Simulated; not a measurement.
# Si on a two-dimensional sheet of Ge of the honeycomb type: a probe moved over the surface at fixed height

How does the energy of Si on a two-dimensional sheet of Ge of the honeycomb type (2 atoms of substrate and one adsorbate in a 1 × 1 cell) change over two coordinates at once? A grid of runs gives the map.

Method: DFT PBE+D3(BJ), scalar-relativistic, plane waves, PAW.

7 further runs of the same task are left out: 7 set aside as unsound or not needed.

## 1. The system as given

The structure is trigonal, space group P-3m1 (No. 164). Conventional cell: a = 4.023 Å, b = 4.023 Å, c = 28.000 Å, α = 90.00°, β = 90.00°, γ = 120.00°. Ge (site symmetry 3m) is surrounded by 3 Ge at 2.42 Å.

Structure file:

```
CELL_PARAMETERS angstrom
4.02269 0.00000 0.00000
-2.01134 3.48375 0.00000
0.00000 0.00000 28.00000
ATOMIC_POSITIONS crystal
Ge 0.33333 0.66667 0.51222
Ge 0.66667 0.33333 0.48778
```

This sheet was relaxed beforehand with the same method; its gap on the mesh is none (metal).

## 2. Setting up the map

Atoms count from 1 in the order of the input.

Si is moved over the surface cell at a fixed height above a rigid substrate; the origin of the map has the adsorbate above Ge1; the height is held at 3.00 Å.

The axes are (1) position of Si3 along the first surface vector, from above Ge1: 9 values from 0.000 to 0.889, periodic; (2) position of Si3 along the second surface vector, from above Ge1: 9 values from 0.000 to 0.889, periodic.

Nothing else is relaxed. Points are written as (first, second).

The two vectors of the plane (Å): (4.023, 0.000, 0.000); (-2.011, 3.484, 0.000).

Of the runs on the grid, 8 are shown in the steps below; the others differ only in the two coordinates.

## 3. The run at (0/9, 0/9) of the map's two axes

The cell repeats along c, and a dipole correction in the vacuum removes the field between the copies.

The input, input.yaml:

```yaml
crystal:
  lattice:
    - [4.0226895311, 0.0, 0.0]
    - [-2.0113447656, 3.4837513255, 0.0]
    - [0.0, 0.0, 17.6842610258]
  atoms:
    - { symbol: Ge, position: [0.3333333333, 0.6666666667, 0.2648830516] }
    - { symbol: Ge, position: [0.6666666667, 0.3333333333, 0.2261898303] }
    - { symbol: Si, position: [0.3333333333, 0.6666666667, 0.4345254243], spin: 2.0 }
basis:
  ecutwfc: 420
kpoints:
  mp_grid: { grid: [9, 9, 1] }
hamiltonian:
  xc: pbe
  pseudopotentials: { kind: paw, paw: { folder: soft_1 } }
  dispersion: d3bj
scf:
  occupations: { method: gaussian, width: 0.1 }
output:
  forces: true
  eigenvalues: true
  populations: true
magnetization:
  spin_polarized: true
efield:
  axis: 3
  dipole_correction: true
  ramp_width: 0.04
```

On the command line:

```bash
dft run input.yaml --threads 1 --pin off --max-ram 3072MiB --backend cpu --events-out ev --progress --plain --runs-dir out
```

Log, cut to the lines that bear on the results:

```text
Warning: RAYON_NUM_THREADS=1 ignored (pool sized by the plan → 1); use --threads N
[...]
Pseudopotentials: kind: paw
Pseudopotential: Ge, paw, valence charge 14, recommended cutoff 420 eV (normal), <dir>
Pseudopotential: Si, paw, valence charge 4, recommended cutoff 420 eV (normal), <dir>
Functional definition: PBE
[...]
Crystal: 3 atoms, lattice volume = 247.828 Å³
Basis set: ecut = 420 eV, 4895 PW (Γ), exchange–correlation on 54×54×240 points (8 copies of the dense FFT grid, shifted against one another)
Bands: 21, of which v1, the nominal top of the filled ones, is band 16 counted from 1 (15 counted from 0)
Symmetry: 6 space group operations
k-points: 12 of 81 (time reversal used)
[...]
Starting moments: Σ|m| = 2 μB on 1 of 3 sites
[...]
SCF iter   1: F=—  HF=-9222.672390 eV  |F-HF|=—  |Δ(HF+E_count)|=         —  Δρ=1.33e-2 (↑1.33e-2 ↓8.74e-3)  dr2=3.21e0  dr2_m=1.42e-1  M=1.031 μB ∫|m|=1.094 μB  β_m=0.30  ethr=3.10e-3  p=-0.000 e·Å  D=-3.23e-7 V/Å  ΔV_dip=0.00 eV  dr2_dipole=7.95e-1  V_vac-E_F(+/−)=5.10/5.10 eV  [...]
spin=Collinear: LDOS preconditioning applied to the charge; magnetization (m = ρ↑ − ρ↓) channel mixes plain (no charge-response kernel on spin).
[...]
spin-set hold released at iteration 7 (site moments contracting): the magnetisation degrees of freedom join the quasi-Newton model from the next iteration; the mixer history was flushed
[...]
density mixer auto → msr1: a metal under ldos (density of states about μ 1.06 of a free-electron gas's, 40 screened modes)
[...]
SCF iter  19: F=-9222.740463 eV  HF=-9222.740463 eV  |F-HF|=3.27e-11  |Δ(HF+E_count)|=  3.18e-10  Δρ=6.07e-8 (↑5.56e-8 ↓6.07e-8)  dr2=1.11e-11  dr2_m=5.92e-12  M=0.411 μB ∫|m|=0.432 μB  ethr=1.08e-12  p=-0.026 e·Å  D=-1.90e-2 V/Å  ΔV_dip=0.34 eV  dr2_dipole=2.10e-15  [...]
SCF converged after 19 iterations
Magnetization: 0.4106 μB (16.2053 up, 15.7947 down)
Absolute magnetization: 0.4324 μB (∫|ρ↑−ρ↓|, with the PAW one-centre terms)
Spin contamination: 0.0065 ħ² per cell (⟨S²⟩ above its minimum at these occupations)
Per-site moments (μB) at R_I (Å): [(0.005636148984566858, 0.9987461981664161), (0.056782625804521515, 0.9987461981664161), (0.11459377280846436, 1.2374999999434253)]
Free energy (F): -9222.740463 eV
[...]
E sigma→0 (E₀):  -9222.733520 eV
Entropy (-TS):   -0.013887 eV (-4.629 meV/atom)
Fermi energy:    -1.098683 eV
Dipole field:    D = -0.019043 V/Å  (p = -0.026081 e·Å, saw-weighted, corrected)
Work function:   Φ+ = 4.4963 eV   Φ− = 4.1596 eV
Levels:          The Fermi level and band energies are counted from a zero that moves with the ramp; work functions are not
[...]
--- Forces (eV/Å), atoms counted from 1 ---
  atom   1  Ge     0.00000000    -0.00000000     1.27069289
  atom   2  Ge    -0.00000000     0.00000000    -0.01051710
  atom   3  Si    -0.00000000     0.00000000    -1.26017392
[...]
--- Band table (eV; the first three rows and the last of 24) ---
[... band rows left out ...]
[...]
--- Löwdin populations: 3 sites ---
  site symbol       q [e]    m [muB]
     0     Ge     13.9995    -0.0034
     1     Ge     13.9311     0.1872
     2     Si      3.9842     0.2236
  spilling = 0.002664 (of n_electrons = 32.000000)
```

Run time: 25 s. Hardware: 1 thread of Arm Neoverse V1, shared host; peak memory 0.44 GiB.

Read from this run: work function 4.50 eV (top face), 4.16 eV (bottom face); dipole along +c -0.026 e·Å per cell.

## 4. Grid point (0/9, 4/9) of the map's two axes

input.yaml: that of step 3 with these lines changed.

```diff
@@ -8,3 +8,3 @@
     - { symbol: Ge, position: [0.6666666667, 0.3333333333, 0.2261898303] }
-    - { symbol: Si, position: [0.3333333333, 0.6666666667, 0.4345254243], spin: 2.0 }
+    - { symbol: Si, position: [0.3333333333, 1.1111111111, 0.4345254243], spin: 2.0 }
 basis:
```

On the command line:

```bash
dft run input.yaml --threads 1 --pin off --max-ram 3072MiB --backend cpu --events-out ev --progress --plain --runs-dir out
```

Log, cut to the lines that bear on the results:

```text
[...]
WARN: the starting moments were not kept: the SCF closed with an absolute magnetisation of 2.9e-5 μB, where they sum to 2 μB in size (1 site). That is at most 0.1 of that sum. Measured as dr2_m measures the in/out step, that magnetisation stands 8.0e-11 eV from none, at or under the [...]
SCF converged after 24 iterations
Magnetization: 0.0000 μB (16.0000 up, 16.0000 down)
Absolute magnetization: 0.0000 μB (∫|ρ↑−ρ↓|, with the PAW one-centre terms)
Spin contamination: 0.0000 ħ² per cell (⟨S²⟩ above its minimum at these occupations)
Per-site moments (μB) at R_I (Å): [(-1.676433187274589e-7, 0.9987461980668494), (7.434239226857e-7, 0.9987461980668494), (5.869571191273987e-6, 1.440590952993856)]
Free energy (F): -9222.451177 eV
[...]
E sigma→0 (E₀):  -9222.446309 eV
Entropy (-TS):   -0.009735 eV (-3.245 meV/atom)
Fermi energy:    -0.970374 eV
Dipole field:    D = -0.002815 V/Å  (p = -0.003855 e·Å, saw-weighted, corrected)
Work function:   Φ+ = 4.2107 eV   Φ− = 4.1609 eV
Levels:          The Fermi level and band energies are counted from a zero that moves with the ramp; work functions are not
[...]
--- Forces (eV/Å), atoms counted from 1 ---
  atom   1  Ge    -0.15742102     0.11533499     1.00903925
  atom   2  Ge    -0.06839788    -0.12468508     0.05181930
  atom   3  Si     0.22581857     0.00934991    -1.06085878
[...]
--- Band table (eV; the first three rows and the last of 82) ---
  k-point 0 ↑: bands = ["-25.7545", "-25.7468", "-25.7015", "-25.6944", "-25.6905", "-25.6106", "-25.5134", "-25.5040", "-25.4796", "-25.4710", "-12.5746", "-8.2928", "-4.7791", "-1.7254", "-1.6964", "-1.4055", "-0.4251", "1.2578", "1.3366", "1.9093", "2.6296"]
[...]
--- Löwdin populations: 3 sites ---
  site symbol       q [e]    m [muB]
     0     Ge     13.9748    -0.0000
     1     Ge     13.9635     0.0000
     2     Si      3.9785     0.0000
  spilling = 0.002600 (of n_electrons = 32.000000)
```

Wall time 93 s (1 thread of Arm Neoverse V1, shared host); peak memory 0.61 GiB.

From the log: work function 4.21 eV (top face), 4.16 eV (bottom face).

## 5. The run at (4/9, 8/9) of the map's two axes

input.yaml: that of step 4 with these lines changed.

```diff
@@ -8,3 +8,3 @@
     - { symbol: Ge, position: [0.6666666667, 0.3333333333, 0.2261898303] }
-    - { symbol: Si, position: [0.3333333333, 1.1111111111, 0.4345254243], spin: 2.0 }
+    - { symbol: Si, position: [0.7777777778, 1.5555555556, 0.4345254243], spin: 2.0 }
 basis:
```

On the command line:

```bash
dft run input.yaml --threads 1 --pin off --max-ram 3072MiB --backend cpu --events-out ev --progress --plain --runs-dir out
```

Log, cut to the lines that bear on the results:

```text
Warning: RAYON_NUM_THREADS=1 ignored (pool sized by the plan → 1); use --threads N
[...]
[... 4 set-up lines as earlier in the session ...]
[...]
Crystal: 3 atoms, lattice volume = 247.828 Å³
Basis set: ecut = 420 eV, 4895 PW (Γ), exchange–correlation on 54×54×240 points (8 copies of the dense FFT grid, shifted against one another)
Bands: 21, of which v1, the nominal top of the filled ones, is band 16 counted from 1 (15 counted from 0)
Symmetry: 2 space group operations
k-points: 25 of 81 (time reversal used)
[...]
Starting moments: Σ|m| = 2 μB on 1 of 3 sites
[...]
SCF iter   1: F=—  HF=-9222.440895 eV  |F-HF|=—  |Δ(HF+E_count)|=         —  Δρ=1.30e-2 (↑1.30e-2 ↓8.59e-3)  dr2=2.99e0  dr2_m=1.38e-1  M=0.947 μB ∫|m|=1.065 μB  β_m=0.30  ethr=3.10e-3  p=-0.000 e·Å  D=-3.23e-7 V/Å  ΔV_dip=0.00 eV  dr2_dipole=7.48e-1  V_vac-E_F(+/−)=4.88/4.88 eV  [...]
WARN: the starting moments were not kept: the SCF closed with an absolute magnetisation of 2.4e-5 μB, where they sum to 2 μB in size (1 site). That is at most 0.1 of that sum. Measured as dr2_m measures the in/out step, that magnetisation stands 5.8e-11 eV from none, at or under the [...]
Absolute magnetization: 0.0000 μB (∫|ρ↑−ρ↓|, with the PAW one-centre terms)
Spin contamination: 0.0000 ħ² per cell (⟨S²⟩ above its minimum at these occupations)
Per-site moments (μB) at R_I (Å): [(4.4178160082944813e-7, 0.9987461980784342), (6.938265416374537e-7, 0.9987461980784342), (5.845385642527037e-6, 1.4984224396724823)]
Free energy (F): -9222.503858 eV
[...]
E sigma→0 (E₀):  -9222.499999 eV
Entropy (-TS):   -0.007718 eV (-2.573 meV/atom)
Fermi energy:    -0.895307 eV
Dipole field:    D = -0.003134 V/Å  (p = -0.004292 e·Å, saw-weighted, corrected)
Work function:   Φ+ = 4.1361 eV   Φ− = 4.0807 eV
Levels:          The Fermi level and band energies are counted from a zero that moves with the ramp; work functions are not
[...]
--- Forces (eV/Å), atoms counted from 1 ---
  atom   1  Ge    -0.00000000     0.01623497     1.02666403
  atom   2  Ge    -0.00000000     0.10465867     0.10049180
  atom   3  Si     0.00000000    -0.12089304    -1.12715717
[...]
--- Band table (eV; the first three rows and the last of 50) ---
[... band rows left out ...]
[...]
--- Löwdin populations: 3 sites ---
  site symbol       q [e]    m [muB]
     0     Ge     13.9574     0.0000
     1     Ge     13.9750     0.0000
     2     Si      3.9843     0.0000
  spilling = 0.002603 (of n_electrons = 32.000000)
```

Run time: 55 s. Hardware: 1 thread of Arm Neoverse V1, shared host; peak memory 0.51 GiB.

From the log: work function 4.14 eV (top face), 4.08 eV (bottom face).

## 6. Grid point (2/9, 1/9) of the map's two axes

input.yaml: that of step 5 with these lines changed.

```diff
@@ -8,3 +8,3 @@
     - { symbol: Ge, position: [0.6666666667, 0.3333333333, 0.2261898303] }
-    - { symbol: Si, position: [0.7777777778, 1.5555555556, 0.4345254243], spin: 2.0 }
+    - { symbol: Si, position: [0.5555555556, 0.7777777778, 0.4345254243], spin: 2.0 }
 basis:
```

On the command line:

```bash
dft run input.yaml --threads 1 --pin off --max-ram 3072MiB --backend cpu --events-out ev --progress --plain --runs-dir out
```

Log, cut to the lines that bear on the results:

```text
Warning: RAYON_NUM_THREADS=1 ignored (pool sized by the plan → 1); use --threads N
[...]
[... 4 set-up lines as earlier in the session ...]
[...]
Crystal: 3 atoms, lattice volume = 247.828 Å³
Basis set: ecut = 420 eV, 4895 PW (Γ), exchange–correlation on 54×54×240 points (8 copies of the dense FFT grid, shifted against one another)
Bands: 21, of which v1, the nominal top of the filled ones, is band 16 counted from 1 (15 counted from 0)
[... 1 set-up line as earlier in the session ...]
k-points: 25 of 81 (time reversal used)
[...]
Starting moments: Σ|m| = 2 μB on 1 of 3 sites
[...]
Per-site moments (μB) at R_I (Å): [(0.0030701572977122854, 0.9987461980668496), (0.027763488197881638, 0.9987461980668496), (0.07305465444321714, 1.278040202104794)]
Free energy (F): -9222.638786 eV
[...]
E sigma→0 (E₀):  -9222.630876 eV
Entropy (-TS):   -0.015820 eV (-5.273 meV/atom)
Fermi energy:    -1.059432 eV
Dipole field:    D = -0.012339 V/Å  (p = -0.016899 e·Å, saw-weighted, corrected)
Work function:   Φ+ = 4.3803 eV   Φ− = 4.1621 eV
Levels:          The Fermi level and band energies are counted from a zero that moves with the ramp; work functions are not
[...]
--- Forces (eV/Å), atoms counted from 1 ---
  atom   1  Ge     0.33284736     0.19216951     1.21819891
  atom   2  Ge    -0.10468400    -0.06043934     0.00920308
  atom   3  Si    -0.22816328    -0.13173013    -1.22740289
[...]
--- Band table (eV; the first three rows and the last of 50) ---
[... band rows left out ...]
[...]
--- Löwdin populations: 3 sites ---
  site symbol       q [e]    m [muB]
     0     Ge     13.9994    -0.0016
     1     Ge     13.9378     0.0904
     2     Si      3.9788     0.1362
  spilling = 0.002627 (of n_electrons = 32.000000)
```

Wall time 56 s (1 thread of Arm Neoverse V1, shared host); peak memory 0.51 GiB.

From the log: work function 4.38 eV (top face), 4.16 eV (bottom face); dipole along +c -0.017 e·Å per cell.

[end of part 1 of 2]
